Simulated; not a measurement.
**The cluster Al6Si4: trial inputs and their diagnosis**

Aim: try 1 input for the cluster Al6Si4 as typed, read how each ends, and find what has to change.

The runs use an electronic-structure code, Gaussian basis; the settings change from run to run.

2 further runs of the same task are left out: 2 set aside as unsound or not needed. Runs told in other sessions of the task aren't counted.

## (1) The geometry

An earlier r2SCAN-D4/def2-SVP relaxation fixed the geometry.

10 atoms, charge 0, spin multiplicity 1.

Atoms are counted from 1 here; the program's logs count them from 0.

Bond lengths: Al1–Al2 2.676 Å, Al1–Si7 2.426 Å, Al1–Si9 2.482 Å, Al1–Si10 2.654 Å, Al2–Al4 2.614 Å, Al2–Si8 2.425 Å, Al3–Al5 2.654 Å, Al3–Si7 2.530 Å, Al3–Si10 2.564 Å, Al4–Si9 2.527 Å, Al5–Si8 2.592 Å, Al6–Si7 2.733 Å, Al6–Si8 2.594 Å, Al6–Si9 2.614 Å, Al6–Si10 2.552 Å, Si7–Si8 2.398 Å, Si7–Si10 2.531 Å, Si9–Si10 2.481 Å. Angles: Al2–Al1–Si7 66.4°, Al2–Al1–Si9 102.2°, Al2–Al1–Si10 106.4°, Si7–Al1–Si9 108.3°, Si7–Al1–Si10 59.6°, Si9–Al1–Si10 57.7°, Al1–Al2–Al4 63.9°, Al1–Al2–Si8 103.3°, Al4–Al2–Si8 123.6°, Al5–Al3–Si7 103.7°, Al5–Al3–Si10 117.1°, Si7–Al3–Si10 59.6°, Al2–Al4–Si9 102.8°, Al3–Al5–Si8 68.4°, Si7–Al6–Si8 53.4°, Si7–Al6–Si9 96.1°, Si7–Al6–Si10 57.1°, Si8–Al6–Si9 144.6° and more.

## (2) Attempt 1

in.yaml

```yaml
crystal:
  periodic: [false, false, false]
  atoms:
    - {symbol: Al, position_ang: [1.935513, -1.836809, -0.057660]}
    - {symbol: Al, position_ang: [-0.552028, -2.270505, 1.011342]}
    - {symbol: Al, position_ang: [0.887357, 1.850999, 1.966385]}
    - {symbol: Al, position_ang: [-0.209056, -2.201016, -1.589080]}
    - {symbol: Al, position_ang: [-1.639302, 1.895726, 1.672192]}
    - {symbol: Al, position_ang: [-0.135643, 0.129302, -0.052152]}
    - {symbol: Si, position_ang: [1.443539, -0.691299, 1.908238]}
    - {symbol: Si, position_ang: [-0.774750, -0.383936, 2.418882]}
    - {symbol: Si, position_ang: [1.645135, -0.418604, -2.026468]}
    - {symbol: Si, position_ang: [2.625724, 0.677259, 0.106450]}
basis:
  gaussian: {orbitals: def2-TZVPPP, point_charges: [{charge: 0.50, position_ang: [6.840, -0.497, 0.936]}]}
magnetization: {spin_polarized: true, initial_magnetization: 0}
hamiltonian: {xc: {name: LC-wPBE}}
scf: {omitted_lower_state_checks: [starts]}
```

The run is started by

```
dft run in.yaml --threads 4 --pin off --events-out ev --progress --plain --max-ram 6963MiB
```

The log of the run:

```text
Error: <dir> can't be read: No such file or directory (os error 2)
```

Wall time 0.05 s (4 threads of Arm Neoverse V2, shared host).

Diagnosis: The run ended at the input check. The line that matters: «<dir> can't be read: No such file or directory (os error 2)» No basis of that name is known. The cure: name a listed orbital basis. Its coordinates are also moved off the relaxed structure.

## (3) Summary

| attempt | level | ended | cause | time |
| --- | --- | --- | --- | --- |
| 1 | LC-wPBE/def2-TZVPPP | refused | no basis of that name is known | 0.05 s |

In words: 1 refused. A refusal costs next to no computing time.
